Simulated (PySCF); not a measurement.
# C2N2Pb (Pb(CN)2): the cost of one run

Computed with PySCF 2.14.0. Level: PBE0, Pb def2-SVP with ECP60, C def2-SVP, N def2-SVP; scalar-relativistic core potentials, no spin–orbit coupling.

1 further run of the same task is left out (for a known fault of the program).

### 1 Starting geometry

5 atoms, charge 0, spin multiplicity 1.

Bond lengths: Pb1–C2 2.423 Å, Pb1–C4 2.423 Å, C2–N3 1.170 Å, C4–N5 1.170 Å. Angles: C2–Pb1–C4 131.8°, Pb1–C2–N3 180.0°, Pb1–C4–N5 180.0°.

Coordinates:

```
atom    x (Å)   y (Å)   z (Å)
 Pb1   0.0000  0.0000  0.0000
  C2   2.2112  0.0000  0.9896
  N3   3.2791  0.0000  1.4675
  C4  -2.2112  0.0000  0.9896
  N5  -3.2791  0.0000  1.4675
```

Formal oxidation states: Pb +2.

### 2 SCF at the start, singlet

The input, run.py (the lines that set the calculation):

```python
mol = gto.M(atom='''
Pb     0.00000     0.00000     0.00000
C      2.21120     0.00000     0.98960
N      3.27910     0.00000     1.46750
C     -2.21120     0.00000     0.98960
N     -3.27910     0.00000     1.46750''',
    basis={'Pb': 'def2-SVP', 'C': 'def2-SVP', 'N': 'def2-SVP'},
    ecp={'Pb': 'def2-SVP'},
    charge=0, spin=0)
mf = dft.RKS(mol, xc='PBE0')
mf.grids.atom_grid = (50, 194)
mf = mf.density_fit()  # fitting sets: Pb def2-universal-JKFIT, C def2-universal-JKFIT, N def2-universal-JKFIT
mf.conv_tol = 1e-08; mf.max_cycle = 55
mf.kernel(dm0)  # dm0: free metal ions and neutral atoms
```

The run is started by

```
$ OMP_NUM_THREADS=2 python run.py
```

Q: Estimate wall time and peak memory on 2 threads of Arm Neoverse V1, shared host.

About 1.6 s, with a peak of 0.35 GiB.
